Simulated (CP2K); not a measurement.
# SnNH4F (SMILES [NH2][SnH2][F]): GFN2-xTB

What is the vertical electron affinity of SnNH4F at GFN2-xTB? 

The calculation is run with CP2K 2026.2.

1 further run of the same task is left out (set aside as unsound or not needed).

### 1 The structure to begin with

SnNH4F has 7 atoms, charge 0, and is taken as a singlet. SMILES: `[NH2][SnH2][F]`. The shape is that of a PBE0-D4/def2-TZVP optimisation. This is one conformer, not always the lowest.

Bond lengths: N1–Sn2 1.995 Å, Sn2–F3 1.926 Å, N1–H4 1.008 Å, N1–H5 1.008 Å, Sn2–H6 1.699 Å, Sn2–H7 1.699 Å. Angles: N1–Sn2–F3 105.2°, N1–Sn2–H6 111.6°, N1–Sn2–H7 111.8°, F3–Sn2–H6 103.8°, F3–Sn2–H7 103.8°, Sn2–N1–H4 117.7°, Sn2–N1–H5 117.8°, H6–Sn2–H7 119.0°, H4–N1–H5 110.3°.

### 2 Energy and forces at GFN2-xTB

run.py reads:

```python
import numpy as np
from ase import Atoms
from ase.calculators.cp2k import CP2K

atoms = Atoms(['N', 'Sn', 'F', 'H', 'H', 'H', 'H'],
              positions=[(-0.824600, 0.088300, -0.943000),
                         (0.497700, -0.065100, 0.542900),
                         (0.233900, -1.827500, 1.272400),
                         (-1.584200, 0.741400, -0.829600),
                         (-0.469500, 0.125500, -1.885700),
                         (0.113100, 0.971100, 1.833800),
                         (2.094900, -0.101800, -0.036600)])
atoms.set_cell([19.7, 18.8, 19.7])
atoms.center()
inp = """
&FORCE_EVAL
  METHOD Quickstep
  &DFT
    CHARGE 0
    MULTIPLICITY 1
    &QS
      METHOD XTB
      EPS_DEFAULT 1.0E-10
      &XTB
        GFN_TYPE TBLITE
        &TBLITE
          METHOD GFN2
        &END TBLITE
        CHECK_ATOMIC_CHARGES F
      &END XTB
    &END QS
    &POISSON
      PERIODIC NONE
      POISSON_SOLVER ANALYTIC
    &END POISSON
    &SCF
      SCF_GUESS ATOMIC
      EPS_SCF 1.0E-07
      MAX_SCF 150
      ADDED_MOS 2
      &DIAGONALIZATION
        ALGORITHM STANDARD
      &END DIAGONALIZATION
      &MIXING
        METHOD DIRECT_P_MIXING
        ALPHA 0.4
      &END MIXING
      &SMEAR ON
        METHOD FERMI_DIRAC
        ELECTRONIC_TEMPERATURE [K] 300
      &END SMEAR
    &END SCF
    &PRINT
      &MOMENTS
        PERIODIC F
        REFERENCE COM
        MAX_MOMENT 1
      &END MOMENTS
      &MO ON
        ENERGIES T
        OCCUPATION_NUMBERS T
        NDIGITS 6
        &EACH
          QS_SCF 0
        &END EACH
        ADD_LAST NUMERIC
      &END MO
      &HIRSHFELD OFF
      &END HIRSHFELD
    &END PRINT
  &END DFT
  &SUBSYS
  &END SUBSYS
&END FORCE_EVAL
"""
cp2k = CP2K(command="cp2k.psmp -s", label="calc", inp=inp, basis_set=None, basis_set_file=None, potential_file=None, pseudo_potential=None, xc=None, cutoff=None, max_scf=None, charge=None, uks=False,
            force_eval_method=None, print_level="LOW", poisson_solver=None, stress_tensor=False)
atoms.calc = cp2k
e = atoms.get_potential_energy()
f = atoms.get_forces()
print(f"energy = {e:.6f} eV")
print("forces (eV/angstrom):")
for s, v in zip(atoms.get_chemical_symbols(), f):
    print(f"{s:2s} {v[0]:10.5f} {v[1]:10.5f} {v[2]:10.5f}")
```

On the command line:

```sh
$ OMP_NUM_THREADS=1 python run.py
```

Log:

```text
energy = -320.492140 eV
forces (eV/angstrom):
N     0.01097   -0.21549    0.14394
Sn    0.09493    0.33360   -0.09013
F    -0.01662    0.00228   -0.01900
H     0.03043    0.03473   -0.06767
H    -0.03641    0.07140   -0.00748
H     0.11190   -0.19704   -0.12542
H    -0.19520   -0.02947    0.16577
```

calc.out:

```text
CP2K| version string:                                       CP2K version 2026.2
 CP2K| Input file name                                                  calc.inp

 GLOBAL| Basis set file name                                           BASIS_SET
 GLOBAL| Potential file name                                           POTENTIAL
 GLOBAL| Coordinate file name                                      __STD_INPUT__
 GLOBAL| Method name                                                        CP2K
 GLOBAL| Project name                                                       calc
 GLOBAL| Run type                                                   ENERGY_FORCE
 GLOBAL| FFT library                                                       FFTW3
 GLOBAL| Diagonalization library                                       ScaLAPACK
 GLOBAL| Global print level                                                  LOW
 GLOBAL| Total number of message passing processes                             1
 GLOBAL| Number of threads for this process                                    1
 GLOBAL| CPU model name                                                  UNKNOWN

 GENERATE|  Preliminary Number of Bonds generated:                             0
 GENERATE|  Achieved consistency in connectivity generation.

[... 3 lines left out ...]
 *** WARNING in qs_kind_types.F:2330 :: Information provided in the input ***
[... 5 lines left out ...]
 *** WARNING in qs_kind_types.F:2330 :: Information provided in the input ***
[... 94 lines left out ...]
  *** SCF run converged in    32 steps ***
[... 2 lines left out ...]
  Repulsive potential energy:                                   0.05024208478498
[... 1 line left out ...]
  Self-consistent dispersion energy:                           -0.00273945770441
[... 2 lines left out ...]
  Electronic entropic energy:                                  -0.00000000000000
[... 2 lines left out ...]
  Total energy:                                               -11.77786992422151
[... 2 lines left out ...]
 TB_DIPOLE| Dipole type                                             non-periodic
[... 1 line left out ...]
 TB_DIPOLE| Moment [a.u.]           0.17004288       1.26524906      -0.54640741
[... 1 line left out ...]
 TB_DIPOLE| Derivative [a.u.]       0.00000000       0.00000000       0.00000000
[... 39 lines left out ...]
 -------------------------------------------------------------------------------
```

Run time: 1.3 s. Hardware: 1 thread of Arm Neoverse N1, shared host; peak memory 0.14 GiB.

### 3 The doublet anion at the same level

job.py reads:

```python
import numpy as np
from ase import Atoms
from ase.calculators.cp2k import CP2K

atoms = Atoms(['N', 'Sn', 'F', 'H', 'H', 'H', 'H'],
              positions=[(-0.824600, 0.088300, -0.943000),
                         (0.497700, -0.065100, 0.542900),
                         (0.233900, -1.827500, 1.272400),
                         (-1.584200, 0.741400, -0.829600),
                         (-0.469500, 0.125500, -1.885700),
                         (0.113100, 0.971100, 1.833800),
                         (2.094900, -0.101800, -0.036600)])
atoms.set_cell([19.7, 18.8, 19.7])
atoms.center()
inp = """
&FORCE_EVAL
    METHOD QUICKSTEP
    &DFT
        CHARGE -1
        MULTIPLICITY 2
        UKS T
        # Quickstep
        &QS
            METHOD XTB
            EPS_DEFAULT 1.0E-10
            &XTB
                GFN_TYPE TBLITE
                &TBLITE
                    METHOD GFN2
                &END TBLITE
                CHECK_ATOMIC_CHARGES F
            &END XTB
        &END QS
        # cluster boundary conditions
        &POISSON
            PERIODIC NONE
            POISSON_SOLVER ANALYTIC
        &END POISSON
        &SCF
            SCF_GUESS ATOMIC
            EPS_SCF 1.0E-07
            MAX_SCF 150
            ADDED_MOS 4
            &DIAGONALIZATION
                ALGORITHM STANDARD
            &END DIAGONALIZATION
            &MIXING
                METHOD DIRECT_P_MIXING
                ALPHA 0.4
            &END MIXING
            &SMEAR ON
                METHOD FERMI_DIRAC
                ELECTRONIC_TEMPERATURE [K] 300
            &END SMEAR
        &END SCF
        # extra output
        &PRINT
            &MOMENTS
                PERIODIC F
                REFERENCE COM
                MAX_MOMENT 1
            &END MOMENTS
            &MO ON
                ENERGIES T
                OCCUPATION_NUMBERS T
                NDIGITS 6
                &EACH
                    QS_SCF 0
                &END EACH
                ADD_LAST NUMERIC
            &END MO
            &HIRSHFELD OFF
            &END HIRSHFELD
        &END PRINT
    &END DFT
    # atoms, cell and kinds
    &SUBSYS
    &END SUBSYS
&END FORCE_EVAL
"""
calculator = CP2K(command="cp2k.psmp -s", label="gas", inp=inp, basis_set=None, basis_set_file=None, potential_file=None, pseudo_potential=None, xc=None, cutoff=None, max_scf=None, charge=None, uks=False,
            force_eval_method=None, print_level="LOW", poisson_solver=None, stress_tensor=False)
atoms.calc = calculator
e = atoms.get_potential_energy()
f = atoms.get_forces()
print(f"energy = {e:.6f} eV")
print("forces (eV/angstrom):")
for s, v in zip(atoms.get_chemical_symbols(), f):
    print(f"{s:2s} {v[0]:10.5f} {v[1]:10.5f} {v[2]:10.5f}")
```

On the command line:

```sh
$ OMP_NUM_THREADS=1 python job.py
```

Log:

```text
energy = -324.019970 eV
forces (eV/angstrom):
N    -2.55302   -0.24996   -2.54456
Sn    0.56490    1.03011    0.00672
F    -0.50774   -3.15724    1.26873
H    -0.15165    0.17016   -0.38925
H    -0.26189    0.23095   -0.28778
H    -1.62097    2.65251    3.87408
H     4.53037   -0.67652   -1.92794
```

gas.out:

```text
CP2K| version string:                                       CP2K version 2026.2
 CP2K| Input file name                                                   gas.inp

 GLOBAL| Basis set file name                                           BASIS_SET
 GLOBAL| Potential file name                                           POTENTIAL
 GLOBAL| Coordinate file name                                      __STD_INPUT__
 GLOBAL| Method name                                                        CP2K
 GLOBAL| Project name                                                        gas
 GLOBAL| Run type                                                   ENERGY_FORCE
 GLOBAL| FFT library                                                       FFTW3
 GLOBAL| Diagonalization library                                       ScaLAPACK
 GLOBAL| Global print level                                                  LOW
 GLOBAL| Total number of message passing processes                             1
 GLOBAL| Number of threads for this process                                    1
 GLOBAL| CPU model name                                                  UNKNOWN

 GENERATE|  Preliminary Number of Bonds generated:                             0
 GENERATE|  Achieved consistency in connectivity generation.

[... 3 lines left out ...]
 *** WARNING in qs_kind_types.F:2330 :: Information provided in the input ***
[... 5 lines left out ...]
 *** WARNING in qs_kind_types.F:2330 :: Information provided in the input ***
[... 90 lines left out ...]
  *** SCF run converged in    20 steps ***
[... 2 lines left out ...]
  Repulsive potential energy:                                   0.05024208478498
[... 1 line left out ...]
  Self-consistent dispersion energy:                           -0.00471766920628
[... 2 lines left out ...]
  Electronic entropic energy:                                  -0.00000007789815
[... 2 lines left out ...]
  Total energy:                                               -11.90751532914436
[... 2 lines left out ...]
 TB_DIPOLE| Dipole type                                             non-periodic
[... 1 line left out ...]
 TB_DIPOLE| Moment [a.u.]           0.14127040       0.64214019      -0.21961855
[... 1 line left out ...]
 TB_DIPOLE| Derivative [a.u.]       0.00000000       0.00000000       0.00000000
[... 49 lines left out ...]
 -------------------------------------------------------------------------------
```

Wall time 1.3 s (1 thread of Arm Neoverse N1, shared host); peak memory 0.14 GiB.

### 4 What came out

At GFN2-xTB:

```
                                                 quantity         value
                             singlet SnNH4F: total energy  -11.77787 Eh
singlet SnNH4F: dipole moment (from atomic charges alone)        3.53 D
                              singlet SnNH4F: HOMO energy     -10.94 eV
                              singlet SnNH4F: LUMO energy      -6.51 eV
                            singlet SnNH4F: HOMO–LUMO gap       4.44 eV
                              doublet anion: total energy  -11.90752 Eh
        doublet anion: HOMO energy (highest over α and β)      -0.62 eV
         doublet anion: LUMO energy (lowest over α and β)       0.03 eV
        vertical electron affinity (to the doublet anion)      3.528 eV
```

At fixed nuclei the extra electron is bound by 3.53 eV (81 kcal/mol). A minimal valence basis can't be trusted even for the sign of an electron affinity. No empirical shift is applied, and without it xTB methods put this difference several eV too high. The dipole (singlet SnNH4F) comes from point charges on the atoms alone, without atomic dipoles, so it is partial.
